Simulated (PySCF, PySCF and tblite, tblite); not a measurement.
# C5H10O2S: telling isomers apart by computed NMR, part 4 of 4

PySCF and tblite. Atoms count from 0. Earlier steps stand in the parts before.

## 16. Single-point energy, isomer B, conformer 1: revPBE/def2-SVP in chloroform

The job: settings as JSON, then the geometry in Å.

```
{"job": {"xc": "revPBE", "basis": "def2-SVP", "solvent": "chloroform", "kind": "sp"}, "charge": 0, "multiplicity": 1}
O      1.090831    -2.499053     0.868209
S      0.316598    -1.295425     1.226584
C     -1.012568    -1.203427    -0.049203
C     -1.593341     0.194546    -0.106300
C     -0.572786     1.189589    -0.651469
C      0.631524     1.335003     0.274381
C      1.398010     0.036557     0.446993
O      1.861180    -0.496024    -0.738556
H     -0.558285    -1.497265    -0.995109
H     -1.755450    -1.946390     0.238236
H     -1.910569     0.498311     0.894741
H     -2.476447     0.191567    -0.749740
H     -1.043642     2.166222    -0.774361
H     -0.225034     0.855197    -1.630382
H      0.308956     1.670860     1.262492
H      1.313451     2.083210    -0.135519
H      2.217018     0.171962     1.173337
H      2.001794    -1.449124    -0.565991
```

The program printed:

```text
coarse grid: 15432 points
cycle   1  E = -744.2040029833  dE =  1.137e+00  |g| = 1.137e+00  |ddm| = 4.645e+00
cycle   2  E = -742.4949680694  dE =  1.709e+00  |g| = 2.955e+00  |ddm| = 6.691e+00
cycle   3  E = -744.3841874858  dE = -1.889e+00  |g| = 5.765e-01  |ddm| = 6.120e+00
cycle   4  E = -744.4569875620  dE = -7.280e-02  |g| = 2.110e-01  |ddm| = 9.983e-01
cycle   5  E = -744.4660742222  dE = -9.087e-03  |g| = 6.286e-02  |ddm| = 3.340e-01
cycle   6  E = -744.4669236858  dE = -8.495e-04  |g| = 2.495e-02  |ddm| = 1.137e-01
cycle   7  E = -744.4670523932  dE = -1.287e-04  |g| = 5.247e-03  |ddm| = 2.902e-02
cycle   8  E = -744.4670587068  dE = -6.314e-06  |g| = 1.785e-03  |ddm| = 9.345e-03
final grid: 143928 points
cycle   9  E = -744.5920460937  dE = -7.232e-06  |g| = 2.315e-02  |ddm| = 7.675e-02
cycle  10  E = -744.5914770652  dE =  5.690e-04  |g| = 5.567e-02  |ddm| = 1.049e-01
cycle  11  E = -744.5921576666  dE = -6.806e-04  |g| = 6.890e-03  |ddm| = 8.174e-02
cycle  12  E = -744.5921678199  dE = -1.015e-05  |g| = 7.946e-04  |ddm| = 8.612e-03
cycle  13  E = -744.5921679483  dE = -1.284e-07  |g| = 2.615e-04  |ddm| = 1.298e-03
cycle  14  E = -744.5921679634  dE = -1.504e-08  |g| = 7.623e-05  |ddm| = 4.444e-04
cycle  15  E = -744.5921679645  dE = -1.151e-09  |g| = 2.166e-05  |ddm| = 1.053e-04
cycle  16  E = -744.5921679646  dE = -9.891e-11  |g| = 5.707e-06  |ddm| = 3.391e-05
converged SCF energy = -744.5921679646
```

Wall time 21 s (1 thread of Arm Neoverse N1, shared host); peak memory 0.63 GiB.

This run: HOMO -5.30 eV, LUMO 0.14 eV; dipole 3.86 D.

## 17. Shieldings, isomer B, conformer 2: KT2/pcSseg-1 in chloroform

The job: settings as JSON, then the geometry in Å.

```
{"job": {"xc": "KT2", "basis": "pcSseg-1", "solvent": "chloroform", "grid": 3, "kind": "nmr", "pop": false}, "charge": 0, "multiplicity": 1}
O      1.318749     1.465171     1.223510
S      1.149280     1.391379    -0.234356
C     -0.668657     1.500231    -0.572112
C     -1.440688     0.575940     0.345370
C     -1.125004    -0.890142     0.063523
C      0.341330    -1.200886     0.345489
C      1.283690    -0.450967    -0.580833
O      2.621320    -0.782615    -0.388133
H     -0.944259     2.541253    -0.408934
H     -0.795065     1.252271    -1.624006
H     -2.512113     0.755316     0.229427
H     -1.167206     0.815111     1.376263
H     -1.360657    -1.126938    -0.977529
H     -1.749202    -1.521239     0.698528
H      0.532315    -2.271972     0.242780
H      0.584085    -0.909017     1.372290
H      1.061222    -0.607953    -1.637279
H      2.862101    -0.528628     0.514345
```

The program printed:

```text
coarse grid: 15432 points
cycle   1  E = -753.4444335791  dE =  1.242e+00  |g| = 1.202e+00  |ddm| = 3.968e+00
cycle   2  E = -751.6500746934  dE =  1.794e+00  |g| = 2.974e+00  |ddm| = 5.882e+00
cycle   3  E = -753.6419211622  dE = -1.992e+00  |g| = 5.876e-01  |ddm| = 5.511e+00
cycle   4  E = -753.7157130004  dE = -7.379e-02  |g| = 2.168e-01  |ddm| = 8.510e-01
cycle   5  E = -753.7246914104  dE = -8.978e-03  |g| = 5.591e-02  |ddm| = 2.580e-01
cycle   6  E = -753.7252936237  dE = -6.022e-04  |g| = 2.276e-02  |ddm| = 8.561e-02
cycle   7  E = -753.7254053549  dE = -1.117e-04  |g| = 6.319e-03  |ddm| = 2.682e-02
cycle   8  E = -753.7254134300  dE = -8.075e-06  |g| = 2.302e-03  |ddm| = 9.499e-03
final grid: 215720 points
cycle   9  E = -753.8345646214  dE = -2.676e-04  |g| = 2.418e-02  |ddm| = 6.311e-02
cycle  10  E = -753.8343286939  dE =  2.359e-04  |g| = 3.988e-02  |ddm| = 5.457e-02
cycle  11  E = -753.8346770381  dE = -3.483e-04  |g| = 5.161e-03  |ddm| = 3.815e-02
cycle  12  E = -753.8346808927  dE = -3.855e-06  |g| = 2.538e-03  |ddm| = 8.042e-03
cycle  13  E = -753.8346823906  dE = -1.498e-06  |g| = 2.640e-04  |ddm| = 3.170e-03
cycle  14  E = -753.8346824037  dE = -1.303e-08  |g| = 1.128e-04  |ddm| = 3.229e-04
cycle  15  E = -753.8346824060  dE = -2.351e-09  |g| = 2.826e-05  |ddm| = 9.799e-05
cycle  16  E = -753.8346824061  dE = -1.367e-10  |g| = 1.069e-05  |ddm| = 3.188e-05
converged SCF energy = -753.8346824061

GIAO shielding tensors (ppm)
atom      isotropic    diamagn.    paramagn.     s11        s22        s33       span
  0 O      319.805     401.632     -81.826    128.085    336.664    494.667    366.582
  1 S      220.747    1055.611    -834.864     76.619    153.069    432.552    355.933
  2 C      130.691     256.232    -125.541    112.720    125.809    153.545     40.825
  3 C      167.771     249.747     -81.977    151.324    161.371    190.618     39.294
  4 C      155.408     249.520     -94.113    150.353    151.245    164.626     14.273
  5 C      156.119     249.883     -93.764    132.205    146.881    189.271     57.066
  6 C       92.718     252.421    -159.703     76.758     96.904    104.492     27.734
  7 O      262.135     389.236    -127.101    204.056    256.844    325.503    121.447
  8 H       28.592      29.918      -1.327     23.981     27.020     34.774     10.793
  9 H       29.311      31.759      -2.448     26.373     27.348     34.212      7.839
 10 H       29.954      29.285       0.669     24.505     27.605     37.752     13.247
 11 H       29.345      31.372      -2.027     25.751     28.503     33.781      8.030
 12 H       30.191      31.375      -1.184     26.372     28.552     35.649      9.277
 13 H       29.684      29.761      -0.078     24.493     27.730     36.828     12.334
 14 H       29.756      30.120      -0.363     24.441     28.587     36.241     11.799
 15 H       29.070      32.053      -2.983     26.771     28.862     31.577      4.806
 16 H       27.233      31.625      -4.392     23.462     28.438     29.799      6.336
 17 H       28.848      32.124      -3.276     20.752     28.125     37.666     16.914
```

Run time: 56 s. Hardware: 1 thread of Arm Neoverse N1, shared host; peak memory 0.82 GiB.

In short: HOMO -5.42 eV, LUMO -0.16 eV; dipole 3.88 D.

## 18. Single-point energy, isomer B, conformer 2: revPBE/def2-SVP in chloroform

The job, as its differences from that of step 17:

```diff
@@ -1,2 +1,2 @@
-{"job": {"xc": "KT2", "basis": "pcSseg-1", "solvent": "chloroform", "grid": 3, "kind": "nmr", "pop": false}, "charge": 0, "multiplicity": 1}
+{"job": {"xc": "revPBE", "basis": "def2-SVP", "solvent": "chloroform", "kind": "sp"}, "charge": 0, "multiplicity": 1}
 O      1.318749     1.465171     1.223510
```

The program printed:

```text
coarse grid: 15432 points
cycle   1  E = -744.1944112418  dE =  1.134e+00  |g| = 1.149e+00  |ddm| = 4.641e+00
cycle   2  E = -742.3952135969  dE =  1.799e+00  |g| = 3.003e+00  |ddm| = 6.278e+00
cycle   3  E = -744.3771164675  dE = -1.982e+00  |g| = 5.907e-01  |ddm| = 5.717e+00
cycle   4  E = -744.4553532102  dE = -7.824e-02  |g| = 1.899e-01  |ddm| = 9.609e-01
cycle   5  E = -744.4627955406  dE = -7.442e-03  |g| = 4.796e-02  |ddm| = 2.861e-01
cycle   6  E = -744.4633297938  dE = -5.343e-04  |g| = 1.794e-02  |ddm| = 9.066e-02
cycle   7  E = -744.4634011868  dE = -7.139e-05  |g| = 4.982e-03  |ddm| = 2.353e-02
cycle   8  E = -744.4634064617  dE = -5.275e-06  |g| = 1.781e-03  |ddm| = 7.983e-03
final grid: 143928 points
cycle   9  E = -744.5886519508  dE = -1.313e-05  |g| = 2.212e-02  |ddm| = 7.491e-02
cycle  10  E = -744.5881240222  dE =  5.279e-04  |g| = 5.347e-02  |ddm| = 9.323e-02
cycle  11  E = -744.5887540879  dE = -6.301e-04  |g| = 6.479e-03  |ddm| = 7.146e-02
cycle  12  E = -744.5887630233  dE = -8.935e-06  |g| = 8.396e-04  |ddm| = 7.604e-03
cycle  13  E = -744.5887631720  dE = -1.487e-07  |g| = 2.619e-04  |ddm| = 1.425e-03
cycle  14  E = -744.5887631871  dE = -1.514e-08  |g| = 7.466e-05  |ddm| = 4.337e-04
cycle  15  E = -744.5887631883  dE = -1.171e-09  |g| = 1.590e-05  |ddm| = 1.027e-04
cycle  16  E = -744.5887631883  dE = -5.161e-11  |g| = 6.103e-06  |ddm| = 2.740e-05
converged SCF energy = -744.5887631883
```

Wall time 22 s (1 thread of Arm Neoverse N1, shared host); peak memory 0.63 GiB.

Key values: HOMO -5.02 eV, LUMO 0.32 eV; dipole 3.52 D.

## 19. Shieldings, isomer B, conformer 3: KT2/pcSseg-1 in chloroform

The job: settings as JSON, then the geometry in Å.

```
{"job": {"xc": "KT2", "basis": "pcSseg-1", "solvent": "chloroform", "grid": 3, "kind": "nmr", "pop": false}, "charge": 0, "multiplicity": 1}
O      1.649114    -2.281604    -0.314293
S      0.752658    -1.364898     0.416891
C     -0.759745    -1.231280    -0.624081
C     -1.670317    -0.164843    -0.035939
C     -0.863856     0.993315     0.562409
C      0.344021     1.339930    -0.305321
C      1.453613     0.303667    -0.156563
O      2.104781     0.040451    -1.338160
H     -0.412634    -0.987143    -1.627022
H     -1.227621    -2.213407    -0.644490
H     -2.299266    -0.601123     0.741750
H     -2.329384     0.212706    -0.821030
H     -0.513612     0.724262     1.561541
H     -1.509421     1.866540     0.662951
H      0.735805     2.320516    -0.031457
H      0.052649     1.386898    -1.356031
H      2.157700     0.583055     0.643630
H      2.326758    -0.920726    -1.320061
```

The program printed:

```text
coarse grid: 15432 points
cycle   1  E = -753.4558322503  dE =  1.248e+00  |g| = 1.174e+00  |ddm| = 3.995e+00
cycle   2  E = -751.8403611132  dE =  1.615e+00  |g| = 2.884e+00  |ddm| = 5.226e+00
cycle   3  E = -753.6452196895  dE = -1.805e+00  |g| = 5.610e-01  |ddm| = 4.870e+00
cycle   4  E = -753.7115137107  dE = -6.629e-02  |g| = 2.258e-01  |ddm| = 8.237e-01
cycle   5  E = -753.7213774790  dE = -9.864e-03  |g| = 7.013e-02  |ddm| = 2.807e-01
cycle   6  E = -753.7223298590  dE = -9.524e-04  |g| = 2.782e-02  |ddm| = 9.721e-02
cycle   7  E = -753.7224887787  dE = -1.589e-04  |g| = 6.182e-03  |ddm| = 2.687e-02
cycle   8  E = -753.7224970254  dE = -8.247e-06  |g| = 2.132e-03  |ddm| = 9.954e-03
final grid: 215720 points
cycle   9  E = -753.8309717505  dE = -2.818e-04  |g| = 2.457e-02  |ddm| = 7.131e-02
cycle  10  E = -753.8307356736  dE =  2.361e-04  |g| = 4.033e-02  |ddm| = 5.502e-02
cycle  11  E = -753.8310872737  dE = -3.516e-04  |g| = 4.730e-03  |ddm| = 3.826e-02
cycle  12  E = -753.8310903411  dE = -3.067e-06  |g| = 2.492e-03  |ddm| = 7.190e-03
cycle  13  E = -753.8310917748  dE = -1.434e-06  |g| = 3.485e-04  |ddm| = 3.063e-03
cycle  14  E = -753.8310918007  dE = -2.592e-08  |g| = 1.234e-04  |ddm| = 4.668e-04
cycle  15  E = -753.8310918036  dE = -2.903e-09  |g| = 3.417e-05  |ddm| = 1.341e-04
cycle  16  E = -753.8310918038  dE = -1.924e-10  |g| = 1.190e-05  |ddm| = 3.532e-05
converged SCF energy = -753.8310918038

GIAO shielding tensors (ppm)
atom      isotropic    diamagn.    paramagn.     s11        s22        s33       span
  0 O      319.090     398.018     -78.928    129.421    360.769    467.080    337.659
  1 S      243.727    1056.027    -812.300     76.352    203.897    450.933    374.581
  2 C      138.626     255.802    -117.176     97.386    140.087    178.406     81.019
  3 C      160.678     247.820     -87.142    150.166    162.380    169.489     19.323
  4 C      165.980     250.648     -84.668    156.611    169.033    172.296     15.684
  5 C      152.862     248.861     -95.999    134.966    152.633    170.987     36.022
  6 C      102.881     252.829    -149.948     90.676     98.215    119.751     29.075
  7 O      308.129     391.561     -83.432    239.593    314.587    370.206    130.613
  8 H       28.971      32.122      -3.151     26.557     28.153     32.203      5.646
  9 H       29.029      30.085      -1.057     25.150     28.092     33.844      8.695
 10 H       29.433      29.311       0.122     24.498     27.728     36.072     11.575
 11 H       29.643      29.183       0.460     24.937     27.304     36.688     11.750
 12 H       29.992      31.047      -1.055     27.144     27.787     35.045      7.901
 13 H       30.040      29.263       0.777     24.636     27.946     37.539     12.903
 14 H       28.809      29.159      -0.350     23.921     27.397     35.110     11.189
 15 H       29.740      30.956      -1.215     26.802     28.471     33.947      7.145
 16 H       26.708      30.928      -4.220     22.509     24.733     32.883     10.374
 17 H       26.557      32.739      -6.183     13.819     26.480     39.372     25.553
```

Wall time 58 s (1 thread of Arm Neoverse N1, shared host); peak memory 0.82 GiB.

In short: HOMO -5.81 eV, LUMO -0.52 eV; dipole 4.63 D.

## 20. Single-point energy, isomer B, conformer 3: revPBE/def2-SVP in chloroform

The job, as its differences from that of step 19:

```diff
@@ -1,2 +1,2 @@
-{"job": {"xc": "KT2", "basis": "pcSseg-1", "solvent": "chloroform", "grid": 3, "kind": "nmr", "pop": false}, "charge": 0, "multiplicity": 1}
+{"job": {"xc": "revPBE", "basis": "def2-SVP", "solvent": "chloroform", "kind": "sp"}, "charge": 0, "multiplicity": 1}
 O      1.649114    -2.281604    -0.314293
```

The program printed:

```text
coarse grid: 15432 points
cycle   1  E = -744.2033531972  dE =  1.140e+00  |g| = 1.124e+00  |ddm| = 4.703e+00
cycle   2  E = -742.5935161724  dE =  1.610e+00  |g| = 2.901e+00  |ddm| = 6.195e+00
cycle   3  E = -744.3805220004  dE = -1.787e+00  |g| = 5.607e-01  |ddm| = 5.569e+00
cycle   4  E = -744.4502376723  dE = -6.972e-02  |g| = 2.004e-01  |ddm| = 9.353e-01
cycle   5  E = -744.4584285831  dE = -8.191e-03  |g| = 6.330e-02  |ddm| = 3.083e-01
cycle   6  E = -744.4592854234  dE = -8.568e-04  |g| = 2.448e-02  |ddm| = 1.069e-01
cycle   7  E = -744.4594087375  dE = -1.233e-04  |g| = 5.094e-03  |ddm| = 2.838e-02
cycle   8  E = -744.4594147486  dE = -6.011e-06  |g| = 1.679e-03  |ddm| = 8.832e-03
final grid: 143928 points
cycle   9  E = -744.5837453819  dE = -3.185e-05  |g| = 2.273e-02  |ddm| = 8.892e-02
cycle  10  E = -744.5831935254  dE =  5.519e-04  |g| = 5.481e-02  |ddm| = 9.666e-02
cycle  11  E = -744.5838522493  dE = -6.587e-04  |g| = 6.707e-03  |ddm| = 7.547e-02
cycle  12  E = -744.5838617339  dE = -9.485e-06  |g| = 8.833e-04  |ddm| = 8.216e-03
cycle  13  E = -744.5838618952  dE = -1.613e-07  |g| = 2.803e-04  |ddm| = 1.392e-03
cycle  14  E = -744.5838619126  dE = -1.745e-08  |g| = 8.321e-05  |ddm| = 4.797e-04
cycle  15  E = -744.5838619141  dE = -1.422e-09  |g| = 2.257e-05  |ddm| = 1.179e-04
cycle  16  E = -744.5838619142  dE = -1.089e-10  |g| = 6.234e-06  |ddm| = 3.723e-05
converged SCF energy = -744.5838619142
```

Wall time 21 s (1 thread of Arm Neoverse N1, shared host); peak memory 0.64 GiB.

In short: HOMO -5.43 eV, LUMO 0.02 eV; dipole 4.31 D.

## 21. Boltzmann average, isomer B: properties at KT2/pcSseg-1 in chloroform

The job: settings as JSON, then the geometry in Å.

```
{"job": {"study": "conf", "smiles": "O=[S@@]1CCCC[C@@H]1O", "search": {"seed": 1644, "n_embed": 90, "ff_keep": 18, "window": 2.5, "nmax": 6, "temps": [250, 298.15, 350], "t_ref": 298.15, "order": 0.0005}, "level": {"nmr": {"xc": "KT2", "basis": "pcSseg-1", "solvent": "chloroform", "grid": 3}, "sp": {"xc": "revPBE", "basis": "def2-SVP", "solvent": "chloroform"}, "change": "KT2/pcSseg-1; solvent chloroform; energies revPBE/def2-SVP; grid level 3"}, "kind": "conf"}, "charge": 0, "multiplicity": 1}
O      1.090831    -2.499053     0.868209
S      0.316598    -1.295425     1.226584
C     -1.012568    -1.203427    -0.049203
C     -1.593341     0.194546    -0.106300
C     -0.572786     1.189589    -0.651469
C      0.631524     1.335003     0.274381
C      1.398010     0.036557     0.446993
O      1.861180    -0.496024    -0.738556
H     -0.558285    -1.497265    -0.995109
H     -1.755450    -1.946390     0.238236
H     -1.910569     0.498311     0.894741
H     -2.476447     0.191567    -0.749740
H     -1.043642     2.166222    -0.774361
H     -0.225034     0.855197    -1.630382
H      0.308956     1.670860     1.262492
H      1.313451     2.083210    -0.135519
H      2.217018     0.171962     1.173337
H      2.001794    -1.449124    -0.565991
```

The program printed:

```text
conformer  sym    E(xTB)   E(DFT)   G(298.15 K)  weight  dipole/D
    1     C1      0.000    0.000    0.000   0.9620    3.858
    2     C1      0.420    1.969    1.918   0.0378    3.523
    3     C1      2.086    5.110    5.160   0.0002    4.310

mean shielding (ppm) by class
class atoms           250 K   298.15 K      350 K
  0 O  0            284.862    285.512    286.388
  1 S  1            215.302    215.406    215.551
  2 C  2            130.472    130.477    130.486
  3 C  3            159.943    160.088    160.281
  4 C  4            162.402    162.273    162.102
  5 C  5            151.178     151.27    151.393
  6 C  6             98.594     98.486     98.343
  7 O  7            308.953    308.087    306.931
  8 H  8             29.028      29.02     29.009
  9 H  9              28.49     28.506     28.526
 10 H  10            30.297      30.29     30.282
 11 H  11            29.603     29.598     29.592
 12 H  12            30.175     30.175     30.176
 13 H  13            29.667     29.668     29.668
 14 H  14            29.847     29.845     29.843
 15 H  15            28.892     28.895       28.9
 16 H  16            26.845     26.852     26.862
 17 H  17            26.674     26.715     26.768
```

Wall time 3.9 min (1 thread of Arm Neoverse N1, shared host). This counts the runs that the step sums up.

Against the first level, at 298 K (shieldings, ppm; largest changes first):

```csv
atoms,PBE0/pcSseg-1,KT2/pcSseg-1 in chloroform,change
S1,199,215,+17
O0,296.9,285.5,-11.4
O7,317.1,308.1,-9.0
C2,133.1,130.5,-2.6
C6,101.0,98.5,-2.6
C4,164.7,162.3,-2.5
C5,153.7,151.3,-2.5
C3,162.4,160.1,-2.3
H14,30.27,29.84,-0.43
H10,30.63,30.29,-0.34
```

Weights: from PBE0/pcSseg-1 energies 1: 99 %, 2: 1 %, 3: 0 %; from revPBE/def2-SVP in chloroform energies 1: 96 %, 2: 4 %, 3: 0 % (with a dispersion term where the level has one and the same thermal terms, so they don't follow from the SCF energies alone). Times: 2.7 min and 3.9 min.

## 22. The test of assignment

The job: settings as JSON, then the geometry in Å.

```
{"job": {"study": "set", "relation": "regioisomers", "members": [{"smiles": "[O:1]=[S@:2]1[CH2:3][CH2:4][C@@H:5]([OH:6])[CH2:7][CH2:8]1"}, {"smiles": "[O:1]=[S@@:2]1[CH2:3][CH2:4][CH2:5][CH2:6][C@@H:7]1[OH:8]"}], "charge": 0, "search": {"seed": 1644, "n_embed": 90, "ff_keep": 18, "window": 2.5, "nmax": 6, "temps": [250, 298.15, 350], "t_ref": 298.15, "order": 0.0005}, "level": {"nmr": {"xc": "PBE0", "basis": "pcSseg-1"}}, "dp4": {"C": [1.5, 10], "H": [0.15, 10]}, "second_levels": [{"nmr": {"xc": "KT2", "basis": "pcSseg-1", "solvent": "chloroform", "grid": 3}, "wide": true, "sp": {"xc": "revPBE", "basis": "def2-SVP", "solvent": "chloroform"}, "change": "KT2/pcSseg-1; solvent chloroform; energies revPBE/def2-SVP; grid level 3"}], "kind": "set"}, "charge": 0, "multiplicity": 1}
O      2.137346     0.616628    -1.092594
S      2.043115     0.126428     0.283890
C      0.711605     1.142219     1.084151
C     -0.483280     1.233578     0.159318
C     -1.177629    -0.121262    -0.024017
O     -2.360785     0.011114    -0.777213
C     -0.222373    -1.134225    -0.666382
C      0.991934    -1.400781     0.197210
H      0.477640     0.669892     2.035556
H      1.143022     2.126208     1.263525
H     -0.131155     1.590145    -0.814340
H     -1.208100     1.954821     0.544428
H     -1.513763    -0.498144     0.950129
H     -2.129517     0.342104    -1.653287
H     -0.765273    -2.063163    -0.856701
H      0.125427    -0.739349    -1.626660
H      1.617445    -2.179233    -0.237796
H      0.735583    -1.670662     1.219127
```

The program printed:

```text
isomer  G rel   conformers  SMILES
A     2.777      4   O=[S@]1CC[C@@H](O)CC1
B     0.000      3   O=[S@@]1CCCC[C@@H]1O

signals of isomer B at the second level: probabilities [0.0, 1.0]
```

The 2 candidates (regioisomers), with energies and dipoles from their ensembles above, at 298 K; shieldings at PBE0/pcSseg-1:

```csv
isomer,SMILES,conformers,ΔE,ΔG,μ rms (D)
A,O=[S@]1CC[C@@H](O)CC1,4,3.24,2.78,3.82
B,O=[S@@]1CCCC[C@@H]1O,3,0.00,0.00,3.64
```

Energies in kcal/mol.

The signals of isomer B, computed at a second level (KT2/pcSseg-1 in chloroform), stand in for a spectrum. The test takes 5 C values, 9 H values (hydrogens on carbon alone). Each candidate's shieldings are matched to them as sorted lists by a straight-line fit, or by a shift alone where signals are few or close (slope 1; a small slope inflates the errors), and the errors are weighed by Student-t tails (C: width 1.5 ppm, H: width 0.15 ppm).

```csv
candidate,C slope,C mean error,C largest,H slope,H mean error,H largest,P(C),P(H),P(all)
A,0.63,7.9,19.9,0.56,0.21,0.53,0.0,0.0,0.0
B,1.00,0.1,0.1,0.99,0.07,0.17,100.0,100.0,100.0
```

Errors in ppm, probabilities in per cent.

## 23. What came out

What follows sums up all 4 parts.

| quantity | value |
| --- | --- |
| conformers, isomer A | 4; the first in weight is no. 1 (Cs), 38 % at 298 K |
| root-mean-square dipole, isomer A | 3.82 D |
| averaged ¹³C shifts, isomer A (PBE0/pcSseg-1) | 71.1, 52.1, 28.2 ppm |
| averaged ¹H shifts, isomer A (PBE0/pcSseg-1) | 3.73, 2.89, 2.57, 2.02, 1.97, 1.86 ppm |
| conformers, isomer B | 3; the first in weight is no. 1 (C1), 99 % at 298 K |
| root-mean-square dipole, isomer B | 3.64 D |
| averaged ¹³C shifts, isomer B (PBE0/pcSseg-1) | 85.9, 53.9, 33.2, 24.6, 22.2 ppm |
| averaged ¹H shifts, isomer B (PBE0/pcSseg-1) | 5.06, 4.53, 2.90, 2.61, 2.53, 1.97, 1.81, 1.44, 1.30, 1.09 ppm |
| lowest in free energy | isomer B |
| signals of B (KT2/pcSseg-1 in chloroform) | best fit B, 100 % |

Conformer 1 leads for isomer A with 38 % at 298 K, and its share goes from 41 % at 250 K to 35 % at 350 K. It is not the lowest in DFT energy (no. 3 is): thermal terms and symmetry numbers together favour it. xTB puts no. 1 lowest, DFT no. 3. Among conformers of isomer A over 5 %, H13 differs by 4.28 ppm, while the average moves by 0.17 ppm from 250 to 350 K. Protons on O, N, S or Se exchange and bind to solvent, so their values hold for the lone molecule only. Conformer 1 leads for isomer B with 99 % at 298 K, and its share goes from 99 % at 250 K to 97 % at 350 K. Between PBE0/pcSseg-1 and KT2/pcSseg-1 in chloroform, S1 of isomer B changes most, by 17 ppm of raw shielding; the energies behind both averages, dispersion terms included where typed, rank the same conformer first. The test names the right isomer, B, with 100 %. The stand-in spectrum is computed, so it shares geometries and errors with the candidates; a measured one would test harder.
